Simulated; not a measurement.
# CuClO: the cost of one run

Program: an electronic-structure code. Level of theory: DFT PBE+D3(BJ), scalar-relativistic, plane waves, PAW. These are calculated values, not measurements.

1 further run of the same task is left out (set aside as unsound or not needed).

### Step 1. The structure to begin with

It takes space group P2_1/c (No. 14, monoclinic). The conventional cell has a = 6.239 Å, b = 6.236 Å, c = 5.275 Å, α = 90.00°, β = 113.05°, γ = 90.00°. Cu (site symmetry 1) has 3 O at 1.84 to 1.90 Å and 1 Cl at 2.18 Å as nearest neighbours. Around Cl (site symmetry 1) lie 1 Cu at 2.18 Å. O (site symmetry 1) is surrounded by 3 Cu at 1.84 to 1.90 Å.

As a file:

```
CELL_PARAMETERS angstrom
6.23890 0.00000 0.00000
0.00000 6.23646 0.00000
-2.06511 0.00000 4.85355
ATOMIC_POSITIONS crystal
Cu 0.96161 0.38561 0.21164
Cu 0.03839 0.88561 0.28836
Cu 0.03839 0.61439 0.78836
Cu 0.96161 0.11439 0.71164
Cl 0.68874 0.07098 0.86748
Cl 0.31126 0.57098 0.63252
Cl 0.31126 0.92902 0.13252
Cl 0.68874 0.42902 0.36748
O 0.09921 0.15216 0.45293
O 0.90079 0.65216 0.04707
O 0.90079 0.84784 0.54707
O 0.09921 0.34784 0.95293
```

The structure comes from the Materials Project (structure only).

### Step 2. A change within a subgroup

What differs from the listed cell: strain xx, yy, zz, yz, xz, xy = +5.6, -2.4, +7.7, +0.0, +1.0, +0.0 %; atoms moved by 0.03 Å root mean square, at most 0.04 Å.

File input.yaml:

```yaml
crystal:
  lattice:
    - [6.5877146439, 0.0, 0.0631376464]
    - [0.0, 6.0885945487, 0.0]
    - [-2.1314509515, 0.0, 5.2047738134]
  atoms:
    - { symbol: Cu, position: [0.9689962151, 0.385507475, 0.2164253766] }
    - { symbol: Cu, position: [0.0346146861, 0.8856287756, 0.2848812132] }
    - { symbol: Cu, position: [0.0346146861, 0.6143712244, 0.7848812132] }
    - { symbol: Cu, position: [0.9689962151, 0.114492525, 0.7164253766] }
    - { symbol: Cl, position: [0.6872295886, 0.067451597, 0.869105968] }
    - { symbol: Cl, position: [0.3073872744, 0.5681481924, 0.6258532213] }
    - { symbol: Cl, position: [0.3073872744, 0.9318518076, 0.1258532213] }
    - { symbol: Cl, position: [0.6872295886, 0.432548403, 0.369105968] }
    - { symbol: O, position: [0.0985463049, 0.1519956214, 0.4544610009] }
    - { symbol: O, position: [0.903225931, 0.6486225707, 0.04927322] }
    - { symbol: O, position: [0.903225931, 0.8513774293, 0.54927322] }
    - { symbol: O, position: [0.0985463049, 0.3480043786, 0.9544610009] }
basis:
  ecutwfc: 420
kpoints:
  mp_grid: { grid: [6, 6, 8] }
hamiltonian:
  xc: pbe
  dispersion: d3bj
scf:
  occupations: { method: gaussian, width: 0.05 }
output:
  forces: true
  stress: true
  eigenvalues: true
```

Launch:

```console
$ dft run input.yaml --threads 2 --pin off --max-ram 3584MiB --backend cpu --events-out ev --progress --plain --runs-dir out
```

What time and memory should one allow on 2 threads of Intel Xeon 6975P-C (Granite Rapids), shared host?

About 49 s, with a peak of 1.3 GiB.
